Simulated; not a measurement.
**RbTaP2: from a guess to a relaxed structure**

The task: take a trial cell of RbTaP2 to zero force and stress.

Method: DFT PBE, scalar-relativistic, plane waves, PAW.

### Step 1. Starting point

The structure is tetragonal, space group P4/mmm (No. 123). Conventional cell: a = 5.149 Å, b = 5.149 Å, c = 5.149 Å, α = 90.00°, β = 90.00°, γ = 90.00°. Around Rb (site symmetry 4/mmm) lie 8 P at 3.64 Å. Ta (site symmetry 4/mmm) is surrounded by 4 P at 2.57 Å. 

Structure file:

```
CELL_PARAMETERS angstrom
5.14852 0.00000 0.00000
0.00000 5.14852 0.00000
0.00000 0.00000 5.14852
ATOMIC_POSITIONS crystal
Rb 0.50000 0.50000 0.50000
Ta 0.00000 0.00000 0.00000
P 0.50000 0.00000 0.00000
P 0.00000 0.50000 0.00000
```

The cell is invented: ordered vacancies on the anion sites of perovskite (P4/mmm, No. 123). The dimensions are guesses.

### Step 2. The guess as it stands, on a coarse mesh

Contents of input.yaml:

```yaml
crystal:
  lattice:
    - [5.14851631, 0.0, 0.0]
    - [0.0, 5.14851631, 0.0]
    - [0.0, 0.0, 5.14851631]
  atoms:
    - { symbol: Rb, position: [0.5, 0.5, 0.5] }
    - { symbol: Ta, position: [0.0, 0.0, 0.0] }
    - { symbol: P, position: [0.5, 0.0, 0.0] }
    - { symbol: P, position: [0.0, 0.5, 0.0] }
basis:
  ecutwfc: 420
kpoints:
  mp_grid: { grid: [4, 4, 4] }
hamiltonian:
  xc: pbe
scf:
  occupations: { method: gaussian, width: 0.1 }
  lower_state_search: "off"
output:
  forces: true
  stress: true
  eigenvalues: true
```

Command:

```bash
$ dft run input.yaml --threads 1 --pin off --max-ram 2048MiB --backend cpu --events-out ev --progress --plain --runs-dir out
```

What it wrote (excerpt; [...] marks lines left out):

```text
Warning: RAYON_NUM_THREADS=1 ignored (pool sized by the plan → 1); use --threads N
[...]
Pseudopotentials: kind: paw
Pseudopotential: Rb, paw, valence charge 9, recommended cutoff 420 eV (normal), Rb.paw
Pseudopotential: Ta, paw, valence charge 13, recommended cutoff 420 eV (normal), Ta.paw
Pseudopotential: P, paw, valence charge 5, recommended cutoff 420 eV (normal), P.paw
Functional definition: PBE
[...]
Crystal: 4 atoms, lattice volume = 136.473 Å³
Basis set: ecut = 420 eV, 2721 PW (Γ), exchange–correlation on 72×72×72 points (8 copies of the dense FFT grid, shifted against one another)
Bands: 20, of which v1, the nominal top of the filled ones, is band 16 counted from 1 (15 counted from 0)
Symmetry: 16 space group operations
Space group: P4/mmm (ITA 123), of the structure as read, at distance tolerance 5.1e-5 Å
k-points: 18 of 64
[...]
SCF iter   1: F=—  HF=-14709.892385 eV  |F-HF|=—  |Δ(HF+E_count)|=         —  Δρ=1.09e-2  dr2=3.12e-1  ethr=1.77e-3  ⟨swp⟩=6.7  Hψ=1981  notcnv=0
[...]
SCF iter  10: F=-14709.837255 eV  HF=-14709.837255 eV  |F-HF|=6.53e-10  |Δ(HF+E_count)|=   1.86e-8  Δρ=8.25e-7  dr2=1.50e-9  ethr=3.13e-10  ⟨swp⟩=6.5  Hψ=1635  notcnv=0
[...]
SCF converged after 10 iterations
Free energy (F): -14709.837255 eV
[...]
E sigma→0 (E₀):  -14709.815407 eV
Entropy (-TS):   -0.043696 eV (-10.924 meV/atom)
Fermi energy:    4.761383 eV
[...]
--- Forces (eV/Å), atoms counted from 1 ---
  atom   1  Rb     0.00000000     0.00000000     0.00000000
  atom   2  Ta    -0.00000000     0.00000000     0.00000000
  atom   3  P      0.00000000    -0.00000000     0.00000000
  atom   4  P      0.00000000     0.00000000     0.00000000
[...]
--- Stress (GPa, compression-positive) ---
      -10.379277       0.000000       0.000000
        0.000000     -10.379277       0.000000
        0.000000       0.000000      -0.958910
  P = ⅓ Tr σ = -7.2392 GPa (-72.392 kbar)
--- Band table (eV; the first three rows and the last of 18) ---
  k-point 0: bands = ["-64.0838", "-30.5701", "-30.4748", "-30.4748", "-21.8146", "-5.9426", "-5.9279", "-5.9279", "-5.6833", "-4.4623", "2.4258", "2.4258", "3.3509", "4.0847", "4.4628", "4.5993", "4.9180", "4.9180", "5.0489", "5.0489"]
[...]
```

Run time: 4.9 s. Hardware: 1 thread of Intel Xeon Platinum 8259CL at 2.50GHz (Skylake/Cascade Lake), shared host; peak memory 0.44 GiB.

Read-out: pressure -7.2 GPa, largest force 0.00 eV/Å, gap on this mesh none (metal). A guess like this is first relaxed loosely on the coarse mesh.

### Step 3. A loose first relaxation

Changes to input.yaml since step 2:

```diff
@@ -23 +23,6 @@
   eigenvalues: true
+relax:
+  adjacent_minimum: "off"
+  f_tol: 0.04
+  max_steps: 70
+  cell: { stress_tol: 0.4 }
```

Command:

```bash
$ dft run input.yaml --threads 1 --pin off --max-ram 2048MiB --backend cpu --events-out ev --progress --plain --runs-dir out
```

What it wrote:

```text
Warning: RAYON_NUM_THREADS=1 ignored (pool sized by the plan → 1); use --threads N
Engine: dft, x86_64-unknown-linux-gnu
[... 5 set-up lines as earlier in the session ...]
  parameter kappa = 0.804
  parameter beta = 0.06672455060314922
  exchange = pbe_x(kappa = kappa, mu = beta*pi^2/3)
  correlation = pbe_c(beta = beta)
Crystal: 4 atoms, lattice volume = 136.473 Å³
Basis set: ecut = 420 eV, 2721 PW (Γ), exchange–correlation on 72×72×72 points (8 copies of the dense FFT grid, shifted against one another)
Bands: 20, of which v1, the nominal top of the filled ones, is band 16 counted from 1 (15 counted from 0)
[... 2 set-up lines as earlier in the session ...]
k-points: 18 of 64
Non-local potential: Rb, projectors of the file, l = 0: 3, l = 1: 2, l = 2: 2
Non-local potential: Ta, projectors of the file, l = 0: 3, l = 1: 2, l = 2: 2, l = 3: 1
Non-local potential: P, projectors of the file, l = 0: 2, l = 1: 2, l = 2: 2
PAW form: soft (Blöchl's): semilocal exchange-correlation on the pseudo side does not see the compensation charge
PAW one-centre angular grid: Rb, 110 points (default); XC on 64 Gauss nodes
PAW one-centre angular grid: Ta, 590 points (default); XC on 64 Gauss nodes
PAW one-centre angular grid: P, 110 points (default); XC on 64 Gauss nodes
Initial density: superposition of atomic densities (neutral atoms: chi_scale 0, normalization atom), corrected by the library's trained network
Initial wavefunctions: pseudopotential atomic-orbital guess
Functional: x = pbe(κ = 0.804, μ = 0.2195149727645171), c = pbe(β = 0.06672455060314922)
SCF iter   1: F=—  HF=-14709.892385 eV  |F-HF|=—  |Δ(HF+E_count)|=         —  Δρ=1.09e-2  dr2=3.12e-1  ethr=1.77e-3  ⟨swp⟩=6.7  Hψ=1981  notcnv=0
preconditioner: auto → LDOS  [metal: Δε(μ)=0.026 eV  Ē_g=6.883 eV  σ=0.100 eV  W_gap=0.14  n_scr=26 (ndim 8)  ℏωp=14.9 eV  f_vac=0.019  D(μ)=6.36/eV (n_scr^D=56)  β→1.0]
SCF iter   2: F=—  HF=-14709.845339 eV  |F-HF|=—  |Δ(HF+E_count)|=   4.70e-2  Δρ=7.15e-3  dr2=1.58e-1  ethr=9.74e-4  ⟨swp⟩=2.3  Hψ=673  notcnv=0  defer=1
preconditioner: auto → Kerker (q_TF=auto, 2.142 Å⁻¹)  [metal: Δε(μ)=0.007 eV  Ē_g=6.960 eV  σ=0.100 eV  W_gap=0.04  n_scr=26 (ndim 8)  ℏωp=14.9 eV  f_vac=0.001  D(μ)=10.25/eV (n_scr^D=122)  β→0.5]
SCF iter   3: F=—  HF=-14709.842940 eV  |F-HF|=—  |Δ(HF+E_count)|=   2.40e-3  Δρ=3.90e-3  dr2=5.16e-2  ethr=4.94e-4  ⟨swp⟩=2.2  Hψ=476  notcnv=0  defer=1
SCF iter   4: F=—  HF=-14709.837415 eV  |F-HF|=—  |Δ(HF+E_count)|=   5.53e-3  Δρ=1.42e-3  dr2=6.19e-3  ethr=1.61e-4  ⟨swp⟩=2.0  Hψ=419  notcnv=0  defer=1
SCF iter   5: F=—  HF=-14709.837284 eV  |F-HF|=—  |Δ(HF+E_count)|=   1.32e-4  Δρ=7.33e-4  dr2=1.64e-3  ethr=1.93e-5  ⟨swp⟩=1.6  Hψ=444  notcnv=0  defer=1
SCF iter   6: F=—  HF=-14709.837246 eV  |F-HF|=—  |Δ(HF+E_count)|=   3.74e-5  Δρ=3.10e-4  dr2=3.43e-4  ethr=5.14e-6  ⟨swp⟩=1.7  Hψ=405  notcnv=0  defer=1
SCF iter   7: F=—  HF=-14709.837233 eV  |F-HF|=—  |Δ(HF+E_count)|=   1.28e-5  Δρ=8.73e-5  dr2=2.62e-5  ethr=1.07e-6  ⟨swp⟩=1.6  Hψ=380  notcnv=0  defer=1
SCF iter   8: F=—  HF=-14709.837256 eV  |F-HF|=—  |Δ(HF+E_count)|=   2.21e-5  Δρ=3.05e-5  dr2=3.75e-6  ethr=8.17e-8  ⟨swp⟩=1.9  Hψ=448  notcnv=0  defer=1
SCF iter   9: F=—  HF=-14709.837255 eV  |F-HF|=—  |Δ(HF+E_count)|=   2.32e-7  Δρ=7.39e-6  dr2=2.29e-7  ethr=1.17e-8  ⟨swp⟩=1.5  Hψ=385  notcnv=0  defer=1
SCF iter  10: F=-14709.837255 eV  HF=-14709.837255 eV  |F-HF|=6.53e-10  |Δ(HF+E_count)|=   1.86e-8  Δρ=8.25e-7  dr2=1.50e-9  ethr=3.13e-10  ⟨swp⟩=6.5  Hψ=1635  notcnv=0
SCF 1 converged in 10 iterations: F = -14709.837255 eV  dr2 = 1.50e-9
relax step   1: F+E_penalty+E_count = -14709.83725530 eV  Δ(F+E_penalty+E_count) = +0.000e0 eV  max|allowed force component| = 1.459e-29 eV/Å  Δτ_max = 0.0000 Å  P = -7.239 GPa  Ω = 136.473 Å³  (10 SCF iters, dr2 threshold 1.00e-7 eV, accepted)
Crystal: 4 atoms, lattice volume = 123.624 Å³
Basis set: ecut = 420 eV, 2421 PW (Γ), exchange–correlation on 72×72×72 points (8 copies of the dense FFT grid, shifted against one another)
Initial density: handed on by an earlier stage of this run
Initial wavefunctions: those handed on with the density
iter 1 solved again at ethr=6.22e-4 eV; its pass at ethr=3.10e-3 eV (dr2=1.99e-1 eV) is discarded
SCF iter   1: F=—  HF=-14710.470667 eV  |F-HF|=—  |Δ(HF+E_count)|=         —  Δρ=9.43e-3  dr2=2.00e-1  ethr=6.22e-4  ⟨swp⟩=1.1  Hψ=2502  notcnv=0
preconditioner: auto → Kerker (q_TF=auto, 2.178 Å⁻¹)  [metal: Δε(μ)=0.027 eV  Ē_g=7.318 eV  σ=0.100 eV  W_gap=0.15  n_scr=18 (ndim 8)  ℏωp=15.7 eV  f_vac=0.000  D(μ)=8.57/eV (n_scr^D=88)]
SCF iter   2: F=—  HF=-14710.436147 eV  |F-HF|=—  |Δ(HF+E_count)|=   3.45e-2  Δρ=3.48e-3  dr2=2.66e-2  ethr=6.22e-4  ⟨swp⟩=2.1  Hψ=461  notcnv=0
SCF iter   3: F=—  HF=-14710.429049 eV  |F-HF|=—  |Δ(HF+E_count)|=   7.10e-3  Δρ=1.34e-3  dr2=4.51e-3  ethr=8.32e-5  ⟨swp⟩=2.2  Hψ=465  notcnv=0
SCF iter   4: F=—  HF=-14710.428164 eV  |F-HF|=—  |Δ(HF+E_count)|=   8.85e-4  Δρ=6.05e-4  dr2=4.74e-4  ethr=1.41e-5  ⟨swp⟩=2.3  Hψ=517  notcnv=0
SCF iter   5: F=—  HF=-14710.428242 eV  |F-HF|=—  |Δ(HF+E_count)|=   7.80e-5  Δρ=1.35e-4  dr2=7.35e-5  ethr=1.48e-6  ⟨swp⟩=2.2  Hψ=492  notcnv=0
SCF iter   6: F=—  HF=-14710.428244 eV  |F-HF|=—  |Δ(HF+E_count)|=   1.64e-6  Δρ=5.39e-5  dr2=4.51e-6  ethr=2.30e-7  ⟨swp⟩=2.3  Hψ=528  notcnv=0
SCF iter   7: F=-14710.428245 eV  HF=-14710.428244 eV  |F-HF|=1.32e-7  |Δ(HF+E_count)|=   4.84e-7  Δρ=1.22e-5  dr2=3.46e-7  ethr=1.25e-9  ⟨swp⟩=6.3  Hψ=2054  notcnv=0
SCF 2 converged in 7 iterations: F = -14710.428245 eV  dr2 = 3.46e-7
relax step   2: F+E_penalty+E_count = -14710.42824456 eV  Δ(F+E_penalty+E_count) = -5.910e-1 eV  max|allowed force component| = 1.440e-29 eV/Å  Δτ_max = 0.0000 Å  P = -2.115 GPa  Ω = 123.624 Å³  energy of the carried Pulay correction = +9.344e-4 eV  (7 SCF iters, dr2 threshold 4.00e-7 eV, accepted)
Crystal: 4 atoms, lattice volume = 119.003 Å³
Basis set: ecut = 420 eV, 2301 PW (Γ), exchange–correlation on 72×72×72 points (8 copies of the dense FFT grid, shifted against one another)
iter 1 solved again at ethr=1.36e-4 eV; its pass at ethr=3.10e-3 eV (dr2=4.34e-2 eV) is discarded
SCF iter   1: F=—  HF=-14710.467548 eV  |F-HF|=—  |Δ(HF+E_count)|=         —  Δρ=4.45e-3  dr2=4.34e-2  ethr=1.36e-4  ⟨swp⟩=1.2  Hψ=2434  notcnv=0
preconditioner: auto → Kerker (q_TF=auto, 2.192 Å⁻¹)  [metal: Δε(μ)=0.017 eV  Ē_g=7.529 eV  σ=0.100 eV  W_gap=0.10  n_scr=18 (ndim 8)  ℏωp=16.0 eV  f_vac=0.000  D(μ)=8.66/eV (n_scr^D=88)]
SCF iter   2: F=—  HF=-14710.460019 eV  |F-HF|=—  |Δ(HF+E_count)|=   7.53e-3  Δρ=1.68e-3  dr2=7.51e-3  ethr=1.36e-4  ⟨swp⟩=1.8  Hψ=384  notcnv=0
SCF iter   3: F=—  HF=-14710.458024 eV  |F-HF|=—  |Δ(HF+E_count)|=   1.99e-3  Δρ=6.36e-4  dr2=9.45e-4  ethr=2.35e-5  ⟨swp⟩=2.2  Hψ=463  notcnv=0
SCF iter   4: F=—  HF=-14710.457864 eV  |F-HF|=—  |Δ(HF+E_count)|=   1.61e-4  Δρ=3.51e-4  dr2=1.36e-4  ethr=2.95e-6  ⟨swp⟩=2.2  Hψ=497  notcnv=0
SCF iter   5: F=—  HF=-14710.457867 eV  |F-HF|=—  |Δ(HF+E_count)|=   3.48e-6  Δρ=6.91e-5  dr2=1.78e-5  ethr=4.26e-7  ⟨swp⟩=2.2  Hψ=515  notcnv=0
SCF iter   6: F=—  HF=-14710.457868 eV  |F-HF|=—  |Δ(HF+E_count)|=   9.99e-7  Δρ=2.38e-5  dr2=1.26e-6  ethr=5.56e-8  ⟨swp⟩=2.2  Hψ=507  notcnv=0
SCF iter   7: F=-14710.457868 eV  HF=-14710.457868 eV  |F-HF|=4.86e-8  |Δ(HF+E_count)|=   6.78e-8  Δρ=6.83e-6  dr2=9.17e-8  ethr=1.25e-9  ⟨swp⟩=8.0  Hψ=1855  notcnv=0
SCF 3 converged in 7 iterations: F = -14710.457868 eV  dr2 = 9.17e-8
relax step   3: F+E_penalty+E_count = -14710.45786842 eV  Δ(F+E_penalty+E_count) = -2.962e-2 eV  max|allowed force component| = 7.987e-30 eV/Å  Δτ_max = 0.0000 Å  P = +1.018 GPa  Ω = 119.003 Å³  energy of the carried Pulay correction = +1.293e-3 eV  (7 SCF iters, dr2 threshold 4.00e-7 eV, accepted)
Crystal: 4 atoms, lattice volume = 120.551 Å³
Basis set: ecut = 420 eV, 2325 PW (Γ), exchange–correlation on 72×72×72 points (8 copies of the dense FFT grid, shifted against one another)
iter 1 solved again at ethr=1.44e-5 eV; its pass at ethr=3.10e-3 eV (dr2=4.60e-3 eV) is discarded
SCF iter   1: F=—  HF=-14710.465290 eV  |F-HF|=—  |Δ(HF+E_count)|=         —  Δρ=1.42e-3  dr2=4.51e-3  ethr=1.44e-5  ⟨swp⟩=1.9  Hψ=2325  notcnv=0
preconditioner: auto → Kerker (q_TF=auto, 2.187 Å⁻¹)  [metal: Δε(μ)=0.005 eV  Ē_g=7.493 eV  σ=0.100 eV  W_gap=0.03  n_scr=18 (ndim 8)  ℏωp=15.9 eV  f_vac=0.001  D(μ)=8.01/eV (n_scr^D=80)]
SCF iter   2: F=—  HF=-14710.464498 eV  |F-HF|=—  |Δ(HF+E_count)|=   7.92e-4  Δρ=5.56e-4  dr2=8.29e-4  ethr=1.41e-5  ⟨swp⟩=1.8  Hψ=387  notcnv=0
SCF iter   3: F=—  HF=-14710.464277 eV  |F-HF|=—  |Δ(HF+E_count)|=   2.21e-4  Δρ=2.01e-4  dr2=1.01e-4  ethr=2.59e-6  ⟨swp⟩=2.3  Hψ=467  notcnv=0
SCF iter   4: F=—  HF=-14710.464257 eV  |F-HF|=—  |Δ(HF+E_count)|=   1.98e-5  Δρ=1.15e-4  dr2=1.43e-5  ethr=3.15e-7  ⟨swp⟩=2.4  Hψ=514  notcnv=0
SCF iter   5: F=—  HF=-14710.464260 eV  |F-HF|=—  |Δ(HF+E_count)|=   2.29e-6  Δρ=2.16e-5  dr2=1.65e-6  ethr=4.47e-8  ⟨swp⟩=2.3  Hψ=521  notcnv=0
SCF iter   6: F=-14710.464260 eV  HF=-14710.464260 eV  |F-HF|=1.33e-8  |Δ(HF+E_count)|=   2.01e-7  Δρ=6.65e-6  dr2=1.25e-7  ethr=1.25e-9  ⟨swp⟩=7.8  Hψ=1764  notcnv=0
SCF 4 converged in 6 iterations: F = -14710.464260 eV  dr2 = 1.25e-7
relax step   4: F+E_penalty+E_count = -14710.46425993 eV  Δ(F+E_penalty+E_count) = -6.392e-3 eV  max|allowed force component| = 1.183e-30 eV/Å  Δτ_max = 0.0000 Å  P = -0.046 GPa  Ω = 120.551 Å³  energy of the carried Pulay correction = +1.172e-3 eV  (6 SCF iters, dr2 threshold 4.00e-7 eV, accepted)
Initial wavefunctions: pseudopotential atomic-orbital guess (no wavefunctions were taken with the density)
iter 1 solved again at ethr=1.08e-8 eV; its pass at ethr=3.10e-3 eV (dr2=3.44e-6 eV) is discarded
SCF iter   1: F=—  HF=-14710.463570 eV  |F-HF|=—  |Δ(HF+E_count)|=         —  Δρ=7.30e-5  dr2=7.58e-7  ethr=1.08e-8  ⟨swp⟩=5.9  Hψ=3484  notcnv=0
preconditioner: auto → Kerker (q_TF=auto, 2.187 Å⁻¹)  [metal: Δε(μ)=0.004 eV  Ē_g=7.502 eV  σ=0.100 eV  W_gap=0.02  n_scr=18 (ndim 8)  ℏωp=15.9 eV  f_vac=0.001  D(μ)=8.25/eV (n_scr^D=80)]
SCF iter   2: F=—  HF=-14710.463573 eV  |F-HF|=—  |Δ(HF+E_count)|=   2.79e-6  Δρ=3.83e-5  dr2=2.48e-7  ethr=2.37e-9  ⟨swp⟩=2.4  Hψ=587  notcnv=0
SCF iter   3: F=—  HF=-14710.463577 eV  |F-HF|=—  |Δ(HF+E_count)|=   4.14e-6  Δρ=2.49e-6  dr2=2.16e-8  ethr=7.73e-10  ⟨swp⟩=2.0  Hψ=649  notcnv=0
SCF iter   4: F=—  HF=-14710.463577 eV  |F-HF|=—  |Δ(HF+E_count)|=   2.29e-9  Δρ=1.49e-6  dr2=6.94e-9  ethr=6.76e-11  ⟨swp⟩=2.4  Hψ=475  notcnv=0
SCF iter   5: F=-14710.463577 eV  HF=-14710.463577 eV  |F-HF|=4.91e-11  |Δ(HF+E_count)|=  2.87e-10  Δρ=3.14e-7  dr2=2.90e-10  ethr=8.00e-12  ⟨swp⟩=7.1  Hψ=1763  notcnv=0
SCF 5 converged in 5 iterations: F = -14710.463577 eV  dr2 = 2.90e-10
relax step   5: F+E_penalty+E_count = -14710.46357684 eV  Δ(F+E_penalty+E_count) = +6.831e-4 eV  max|allowed force component| = 9.121e-31 eV/Å  Δτ_max = 0.0000 Å  P = -0.051 GPa  Ω = 120.551 Å³  stress off target by 9.97e-2 GPa  SCF on the basis re-selected at this cell (its energy is not comparable with the rows above)  (5 SCF iters)
basis re-selected at this cell: Δ(F+E_penalty+E_count) = +6.831e-4 eV, ΔP = -0.006 GPa vs the last step (what re-selecting the basis moved, of the pressure what is left beyond the Pulay correction that the steps carried, after the strain that the cell walked since its last selection, with what the two solves' SCF thresholds leave and, on support functions, any second-order correction that the steps lacked; it is no measure of the basis error at this ecutwfc). This SCF's stress stands 9.97e-2 GPa from its target on what of the cell is left free (relax.cell.stress_tol is 4.00e-1 GPa) and its largest allowed force component is 9.12e-31 eV/Å (relax.f_tol is 4.00e-2 eV/Å): within both
SCF converged after 5 iterations
Free energy (F): -14710.463577 eV
Harris-Foulkes:  -14710.463577 eV  (|F-HF|=4.91e-11)
Internal energy: -14710.422333 eV  (E = F + TS)
E sigma→0 (E₀):  -14710.442955 eV
Entropy (-TS):   -0.041244 eV (-10.311 meV/atom)
Fermi energy:    5.938072 eV
--- Per-component energies (eV) ---
  E_band       = -340.385930
  E_kinetic    = 694.755205
  E_local      = -1968.902365  (includes V_loc(G=0)·N_el)
  E_nonlocal   = 255.725433
  E_hartree    = 650.514843
  E_xc         = -468.845383
  E_vxc        = -458.102929  (∫ρ·V_xc dr)
  E_paw        = -12153.260925  (= ΣΔE_a)
  E_vpaw       = -164.891378  (= ΣTr[D̂ρ^β])
  E_aug_tail   = 0.000151  (compensation charges beyond the density's cutoff)
  E_ewald      = -1720.409292
  E_smearing   = -0.041244  (= −TS)
  E_closure    = -0.000000  (closes the sum)
  Σ components = -14710.463577   (vs F -14710.463577, Δ=0.00e0)
--- Forces (eV/Å), atoms counted from 1 ---
  atom   1  Rb     0.00000000     0.00000000     0.00000000
  atom   2  Ta    -0.00000000     0.00000000     0.00000000
  atom   3  P      0.00000000     0.00000000     0.00000000
  atom   4  P      0.00000000    -0.00000000     0.00000000
  max |Σ_I F_I| component: 1.08e-30 eV/Å
--- Stress (GPa, compression-positive) ---
       -0.099654       0.000000       0.000000
        0.000000      -0.099654       0.000000
        0.000000       0.000000       0.044935
  P = ⅓ Tr σ = -0.0515 GPa (-0.515 kbar)
--- Band table (eV; the first three rows and the last of 18) ---
  k-point 0: bands = ["-62.3068", "-28.8955", "-28.8214", "-28.8214", "-20.6357", "-5.1436", "-4.8137", "-4.7559", "-4.7559", "-3.5637", "3.4983", "3.4983", "4.1360", "5.1525", "5.4455", "5.7174", "6.0116", "6.0116", "6.6048", "6.6048"]
  k-point 1: bands = ["-62.3068", "-28.8957", "-28.8214", "-28.8214", "-20.6349", "-5.5007", "-4.7494", "-4.7494", "-4.3844", "-3.5502", "3.4328", "3.4328", "3.4560", "5.4167", "5.4620", "5.9081", "5.9674", "5.9674", "6.5791", "6.5791"]
  k-point 2: bands = ["-62.3068", "-28.8959", "-28.8213", "-28.8213", "-20.6340", "-5.6844", "-4.7428", "-4.7428", "-4.1236", "-3.5366", "3.0160", "3.3681", "3.3681", "5.1672", "5.4787", "5.9358", "5.9358", "6.5440", "6.5440", "6.5526"]
  k-point 17: bands = ["-62.3066", "-28.8956", "-28.8287", "-28.8287", "-20.6284", "-4.8729", "-4.8447", "-4.8447", "-3.3848", "-3.3848", "0.4421", "1.8981", "2.1266", "3.4808", "3.4808", "6.7029", "7.1283", "7.5657", "9.3209", "9.3268"]
--- Relaxed structure (4 steps of the walk, 4 accepted, 1 SCFs on fresh bases) ---
  F+E_penalty+E_count = -14710.46357684 eV   max|allowed force component| = 9.121e-31 eV/Å   (the final SCF, on the basis selected at the relaxed cell)
  cell:  # Å, volume = 120.5509 Å³
    - [4.823374650594596, -9.62964972193618e-34, 0.0]
    - [-3.851859888774472e-34, 4.823374650594596, 0.0]
    - [0.0, 0.0, 5.181653039899354]
  atoms:
    - { symbol: Rb, position: [0.5, 0.5, 0.5] }
    - { symbol: Ta, position: [-9.212595279838844e-37, -1.3242392223808005e-37, 0.0] }
    - { symbol: P, position: [0.5, -2.4201613374547055e-37, 0.0] }
    - { symbol: P, position: [-2.7888934657554288e-36, 0.5, 0.0] }
```

Run time: 21 s. Hardware: 1 thread of Intel Xeon Platinum 8259CL at 2.50GHz (Skylake/Cascade Lake), shared host; peak memory 0.46 GiB.

The steps of the relaxation:

| step | E - E(step 1) (eV/cell) | largest force component (eV/Å) | pressure (GPa) | volume (Å³) |
| --- | --- | --- | --- | --- |
| 1 | 0.0000 | 0.0000 | -7.24 | 136.47 |
| 2 | -0.5910 | 0.0000 | -2.12 | 123.62 |
| 3 | -0.6206 | 0.0000 | 1.02 | 119.00 |
| 4 | -0.6270 | 0.0000 | -0.05 | 120.55 |
| 5 | -0.6263 | 0.0000 | -0.05 | 120.55 |

Step 1 is the start. Step 5 repeats the geometry before it on a plane-wave basis chosen anew for that cell, so its energy need not be comparable with the rows above.

|  | before | after | change |
| --- | --- | --- | --- |
| a (Å) | 5.149 | 4.823 | -6.3 % |
| b (Å) | 5.149 | 4.823 | -6.3 % |
| c (Å) | 5.149 | 5.182 | +0.6 % |
| volume (Å³/atom) | 34.12 | 30.14 | -11.7 % |
| shortest distance (Å) | 2.574 | 2.412 | -6.3 % |
| space group (0.01 Å) | P4/mmm | P4/mmm | same |

The run keeps the 16 symmetry operations of the start, so it could not have lowered the symmetry.

(Part 1 of 2 ends here.)
